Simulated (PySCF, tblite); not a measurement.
# CH5N2SeSi2 radical: geometry, infrared bands and EPR parameters

Aim: predict the infrared bands and EPR parameters of CH5N2SeSi2 radical (`N#C[Se][Si](N)[SiH3]`).

Computed with tblite 0.8.0 and PySCF 2.14.0, with density-fitted response routines of our own, on a single molecule in the gas phase. Atoms count from 0, in the outputs and in this text.

## Step 1: The molecule as given

11 atoms, charge 0, multiplicity 2; geometry from: force field or distance geometry start.

Bonds of the start (Å): N0–C1 1.14, C1–Se2 1.92, Se2–Si3 2.28, Si3–N4 1.79, Si3–Si5 2.22, N4–H6 1.04, N4–H7 1.04, Si5–H8 1.46, Si5–H9 1.49, Si5–H10 1.47.

## Step 2: Optimising the geometry with GFN2-xTB

The job: settings as JSON, then the geometry in Å.

```
{"job": {"kind": "relax", "xc": "GFN2-xTB", "basis": "xTB"}, "charge": 0, "multiplicity": 2}
N     -2.411000     2.154100     0.052500
C     -1.878100     1.428900     0.749100
Se    -0.963900     0.240900     1.944300
Si     0.306200    -1.086100     0.590500
N     -0.808600    -1.701900    -0.660700
Si     1.871700     0.249300    -0.237000
H     -1.150800    -0.929600    -1.263600
H     -1.612300    -2.079800    -0.123000
H      1.278100     1.225000    -1.145600
H      2.409100     1.025800     0.912000
H      2.965200    -0.523800    -0.844400
```

Started as:

```console
$ OMP_NUM_THREADS=1 python probes_run.py task.json out
```

One launch serves the whole session: the jobs run in the order shown.

Standard output:

```text
step      E/eV     max force
  0    -465.00683    2.568
  1    -465.15561    4.269
  2    -465.33465    1.297
  3    -465.37903    0.651
  4    -465.42521    0.667
  5    -465.44347    0.607
  6    -465.47457    0.627
  7    -465.49075    0.576
  8    -465.50877    0.490
  9    -465.52945    0.502
 10    -465.55743    0.557
 11    -465.57648    0.404
 12    -465.58363    0.165
 13    -465.58703    0.190
 14    -465.59081    0.245
 15    -465.59664    0.259
 16    -465.60459    0.352
 17    -465.61204    0.288
 18    -465.61573    0.179
 19    -465.61782    0.133
 20    -465.62026    0.139
 21    -465.62362    0.160
 22    -465.62701    0.155
 23    -465.62910    0.141
 24    -465.63072    0.121
 25    -465.63260    0.101
 26    -465.63477    0.148
 27    -465.63657    0.166
 28    -465.63769    0.123
 29    -465.63850    0.082
 30    -465.63942    0.094
 31    -465.64055    0.146
 32    -465.64152    0.079
 33    -465.64206    0.050
 34    -465.64236    0.061
 35    -465.64273    0.095
 36    -465.64332    0.129
 37    -465.64416    0.121
 38    -465.64514    0.104
 39    -465.64608    0.090
 40    -465.64674    0.060
 41    -465.64713    0.067
 42    -465.64741    0.041
 43    -465.64760    0.041
 44    -465.64774    0.036
 45    -465.64790    0.046
 46    -465.64808    0.058
 47    -465.64824    0.033
 48    -465.64835    0.027
 49    -465.64841    0.035
 50    -465.64846    0.025
 51    -465.64854    0.027
 52    -465.64869    0.036
 53    -465.64889    0.043
 54    -465.64911    0.052
 55    -465.64927    0.050
 56    -465.64940    0.048
 57    -465.64958    0.046
 58    -465.64991    0.065
 59    -465.65039    0.069
 60    -465.65088    0.058
 61    -465.65121    0.037
 62    -465.65136    0.027
 63    -465.65149    0.027
 64    -465.65170    0.037
 65    -465.65194    0.096
 66    -465.65252    0.127
 67    -465.64838    0.415
 68    -465.65288    0.204
 69    -465.65291    0.210
 70    -465.65379    0.076
 71    -465.65468    0.113
 72    -465.65482    0.283
 73    -465.65622    0.099
 74    -465.65709    0.068
 75    -465.65891    0.160
 76    -465.65973    0.067
 77    -465.66103    0.073
 78    -465.66257    0.094
 79    -465.66390    0.119
 80    -465.66517    0.157
 81    -465.66677    0.240
 82    -465.66912    0.247
 83    -465.66604    0.942
 84    -465.67475    0.206
 85    -465.67788    0.182
 86    -465.67361    1.064
 87    -465.68377    0.112
 88    -465.68614    0.084
 89    -465.67223    1.125
 90    -465.68823    0.078
 91    -465.68938    0.107
 92    -465.69014    0.423
 93    -465.69164    0.120
 94    -465.69215    0.102
 95    -465.69312    0.070
 96    -465.69330    0.053
 97    -465.69354    0.063
 98    -465.69391    0.058
 99    -465.69439    0.066
100    -465.69476    0.074
101    -465.69507    0.073
102    -465.69532    0.082
103    -465.69555    0.064
104    -465.69567    0.042
105    -465.69573    0.033
106    -465.69575    0.018
107    -465.69578    0.018
108    -465.69592    0.030
109    -465.69605    0.057
110    -465.69618    0.042
111    -465.69624    0.026
112    -465.69629    0.016
113    -465.69632    0.014
114    -465.69635    0.023
115    -465.69641    0.034
116    -465.69649    0.039
117    -465.69658    0.031
118    -465.69664    0.027
119    -465.69667    0.028
120    -465.69670    0.024
121    -465.69676    0.030
122    -465.69688    0.045
123    -465.69715    0.063
124    -465.69765    0.097
125    -465.69835    0.135
126    -465.69932    0.106
127    -465.70024    0.107
128    -465.70056    0.104
129    -465.69940    0.482
130    -465.70080    0.043
131    -465.70087    0.041
132    -465.70098    0.031
133    -465.70101    0.085
134    -465.70105    0.041
135    -465.70107    0.009
```

Along the way: (not every step is listed)

```tsv
step	energy from step 0 (eV)	largest force (eV/Å)
0	0.0000	2.5683
1	-0.1488	4.2689
2	-0.3278	1.2966
3	-0.3722	0.6506
4	-0.4184	0.6667
5	-0.4366	0.6072
6	-0.4677	0.6267
7	-0.4839	0.5762
8	-0.5019	0.4898
20	-0.6134	0.1386
32	-0.6347	0.0791
44	-0.6409	0.0357
56	-0.6426	0.0478
68	-0.6461	0.2043
80	-0.6583	0.1566
92	-0.6833	0.4233
104	-0.6888	0.0424
116	-0.6897	0.0393
128	-0.6937	0.1035
130	-0.6940	0.0428
131	-0.6940	0.0408
132	-0.6942	0.0309
133	-0.6942	0.0845
134	-0.6942	0.0408
135	-0.6942	0.0095
```

Distances of close pairs at the start and the end, largest changes first:

```tsv
bond	before (Å)	after (Å)	change (Å)
Se2–Si3	2.282	2.433	+0.151
C1–Se2	1.917	1.788	-0.129
Si3–Si5	2.218	2.344	+0.126
Si3–N4	1.785	1.722	-0.063
N4–H6	1.038	1.006	-0.032
N4–H7	1.038	1.008	-0.030
Si5–H9	1.487	1.464	-0.023
N0–C1	1.138	1.151	+0.013
```

The end geometry stands in the next job.

## Step 3: Harmonic vibrations with GFN2-xTB

The job: settings as JSON, then the geometry in Å.

```
{"job": {"kind": "ir", "xc": "GFN2-xTB", "basis": "xTB"}, "charge": 0, "multiplicity": 2}
N     -1.672806     2.176865     0.060303
C     -1.612307     1.367853     0.877038
Se    -1.514017     0.108060     2.142499
Si     0.152620    -0.963903     0.730534
N     -0.897393    -1.565948    -0.494128
Si     1.692961     0.486332    -0.279153
H     -0.558155    -1.996612    -1.337961
H     -1.855223    -1.820558    -0.309956
H      1.228883     1.609654    -1.087046
H      2.539671     0.995062     0.801176
H      2.501190    -0.394136    -1.129270
```

Standard output:

```text
mode    cm-1     km/mol
  1      15.5      1.74
  2      62.2      1.05
  3      77.4      4.65
  4      79.9      1.20
  5     140.5      1.64
  6     163.5      1.47
  7     215.9      4.03
  8     247.9     52.31
  9     344.0      9.04
 10     353.0     14.12
 11     371.6    106.21
 12     379.3     17.32
 13     424.0      3.44
 14     446.1     14.95
 15     556.5      2.91
 16     728.8    204.05
 17     742.1    596.08
 18     775.0    166.31
 19     810.1    107.65
 20     885.5    142.45
 21    1480.4     72.30
 22    2224.5    243.56
 23    2249.6    219.58
 24    2255.7    321.76
 25    2287.6    211.51
 26    3455.2     24.71
 27    3505.0      0.98
```

Which atoms move in the most intense modes:

```tsv
cm⁻¹	km/mol	atoms
729	204.1	H6 39 %, H7 35 %, N4 14 %
742	596.1	H9 32 %, H10 29 %, H8 25 %
775	166.3	H9 48 %, H10 46 %
886	142.4	N4 51 %, Si3 37 %
2224	243.6	H10 94 %
2250	219.6	H9 81 %
2256	321.8	C1 48 %, N0 36 %, H9 14 %
2288	211.5	H8 95 %
```

## Step 4: EPR parameters: B3LYP/def2-TZVP-core+pcH-1

Settings changed since step 3:

```diff
@@ -1,2 +1,2 @@
-{"job": {"kind": "ir", "xc": "GFN2-xTB", "basis": "xTB"}, "charge": 0, "multiplicity": 2}
+{"job": {"kind": "epr", "basis": "pcH-1"}, "charge": 0, "multiplicity": 2}
 N     -1.672806     2.176865     0.060303
```

With the program's defaults for keys left out, this is: UKS B3LYP, def2-TZVP-core on Se, pcH-1 on C H N Si, non-relativistic, mean-field spin-orbit, GIAO.

Standard output:

```text
UKS, coarse grid
  cycle   1  E = -3131.09800130  |g| = 1.52e+00
  cycle   2  E = -3130.69430864  |g| = 1.17e+00
  cycle   3  E = -3130.76819159  |g| = 1.03e+00
  cycle   4  E = -3131.21219052  |g| = 2.04e-01
  cycle   5  E = -3131.22050581  |g| = 1.22e-01
  cycle   6  E = -3131.22674536  |g| = 2.45e-02
  cycle   7  E = -3131.22693267  |g| = 4.28e-03
  cycle   8  E = -3131.22694105  |g| = 1.88e-03
  cycle   9  E = -3131.22694493  |g| = 5.79e-04
UKS, final grid
  cycle   1  E = -3131.22698402  |g| = 6.44e-04
  cycle   2  E = -3131.22698377  |g| = 9.71e-04
  cycle   3  E = -3131.22698434  |g| = 1.27e-04
  cycle   4  E = -3131.22698435  |g| = 1.16e-04
  cycle   5  E = -3131.22698436  |g| = 7.67e-05
  cycle   6  E = -3131.22698437  |g| = 2.26e-05
E = -3131.22698437 Eh   <S^2> = 0.7533 (exact 0.7500)
g shifts (ppm)      1          2          3
  rmc          -180       -180       -180
  gc             61         24         61
  oz_so        -632       3081       9463
  total        -750       2926       9345
hyperfine (MHz)  atom isotope    a_iso     a_fc   dipolar eigenvalues
    0   14N       1.40       1.34     -2.54     -2.27      4.80
    1   13C       7.27       7.29     -3.13     -0.25      3.38
    2  77Se     131.95     132.83    -26.27    -24.75     51.02
    3  29Si    -506.89    -507.73   -119.29     57.73     61.55
    4   14N       7.92       7.86    -10.29    -10.00     20.29
    5  29Si    -153.04    -153.23    -32.44     14.95     17.49
    6    1H     -13.76     -13.80    -11.77     -3.47     15.24
    7    1H     -14.71     -14.76    -12.06     -3.35     15.41
    8    1H      45.45      45.45     -2.81     -0.27      3.08
    9    1H      -4.56      -4.55     -2.75     -1.28      4.02
   10    1H      -6.12      -6.12     -2.71     -1.34      4.05
```

Wall time 2.2 min (1 thread of Arm Neoverse V2, shared host); peak memory 1.2 GiB.

Principal g values 2.00157, 2.00525, 2.01166; g(iso) = 2.00616, against 2.00232 for a free electron.

Hyperfine couplings; where a row names several nuclei, a(iso) is their mean (it holds for fast rotation or exchange) and the dipolar term the largest among them:

```tsv
nuclei	isotope	a(iso) (MHz)	a(iso) (G, at g = 2.0023)	largest dipolar term (MHz)
Si3	29Si	-506.9	-180.9	-119.3
Si5	29Si	-153.0	-54.6	-32.4
Se2	77Se	131.9	47.1	51.0
H6, H7	1H	-14.2	-5.1	15.4
H8, H9, H10	1H	11.6	4.1	4.0
N4	14N	7.9	2.8	20.3
C1	13C	7.3	2.6	3.4
N0	14N	1.4	0.5	4.8
```

Mulliken spin populations:

```tsv
atom	value (e)
N0	0.05
C1	-0.02
Se2	0.03
Si3	0.64
N4	0.17
Si5	0.11
H6	-0.01
H7	-0.01
H8	0.03
H9	0.00
H10	0.00
```

In first order the couplings over 0.8 MHz of 1H, 14N give 108 distinct lines over 29.2 G, if the averaged nuclei exchange fast.

Orbitals, density, ELF and potential are computed afterwards from the orbital file.

ELF in a plane through or near 5 of the atoms.

Ten even steps from '0' (0.00) to '9' (1.00):
```
0000000000000000000000000000
0000000000000000000000000000
0000000000000001110000000000
0000000000000123343210000000
0000000000000235666520000000
0000000000000257625631000000
0000000011000257284631000000
0000012245410015666521000000
0000013343443001233211100000
0000012047067421000000000000
0000124146168533431000000000
0001499985365238887776100000
0004899999521137519999600000
0004899999200037757999600000
0001699997100158974455100000
0000025541000048861000000000
0000000000000013320000000000
0000000000000000000000000000
0000000000000000000000000000
0000000000000000000000000000
```
The map spans 10.2 Å across and 9.7 Å up, centred on the molecule. Atoms in the plane (x, y in Å): C1 (1.3, 1.9), N4 (1.2, -1.4), Si5 (-1.8, 0.0), H7 (2.2, -1.4), H10 (-2.4, -1.3).

log10 of the density (e/Å³) in the same plane.

Ten even steps from ' ' (-4.0) to '@' (2.0):
```
                                                        
                          ....::::::......              
                        ..::::--------::::..            
                      ..::--============--::..          
          ............::--====++++++++++==--::..        
      ....::::::::::::----==++****##****====--::........
    ....::::--------------==++**##@@****++==--::........
    ..::::--====++++++========++******++====--::::......
  ....::--==++++++**++++========++++++++====--::::..    
  ..::::--==++++##%%**++++++============------::..      
  ..::----==++**##%%**++++++++++++++======--::::..      
  ..::----++********++++++++++**********++==--::..      
  ..::--==++**##****++====++++**##%%####**++--::..      
  ....::--==++++++++==----==++**####****++==--::..      
    ..::::--========------==++******++++====::..        
      ....::::::::::::::::--====++====----::..          
          ................::----------::::..            
                            ..........                  
                                                        
                                                        
```
The map spans 10.2 Å across and 9.7 Å up, centred on the molecule. Atoms in the plane (x, y in Å): C1 (1.3, 1.9), N4 (1.2, -1.4), Si5 (-1.8, 0.0), H7 (2.2, -1.4), H10 (-2.4, -1.3).

On the surface of density 0.002 e/bohr³ the electrostatic potential runs from -1.85 V near N0 to 2.10 V near H6.

The spin density lies nearest to Si3 55 %; N4 14 %; Si5 10 %.

## Step 5: Results

| quantity | value |
| --- | --- |
| strongest single infrared mode (GFN2-xTB) | 742 cm⁻¹, 596 km/mol |
| zero-point energy (GFN2-xTB) | 36.1 kcal/mol |
| g(iso) (B3LYP) | 2.00616 |
| ⟨S²⟩ | 0.753 (exact 0.75) |
| largest a(iso) (averaged by class) | 29Si on Si3, -506.9 MHz |
| surface potential, least and greatest | -1.85 V and 2.10 V |

What this shows: Over 135 steps the energy fell by 0.694 eV; of the close pairs, Se2–Si3 changed most, 2.282 to 2.433 Å. All 27 modes are real, so the xTB geometry is a minimum. The strongest single mode, at 742 cm⁻¹, has its largest shares on H9, H10 and H8 (the list is cut at 3 atoms). Unscaled tight-binding wavenumbers are off by several per cent, some by more. Its intensities can rank the bands wrongly. Most of the unpaired spin sits on Si3 (0.64 e). The isotropic g lies 3.8 ppt above the free-electron value. The hyperfine terms hold no scalar relativity, which the heavier nuclei need.
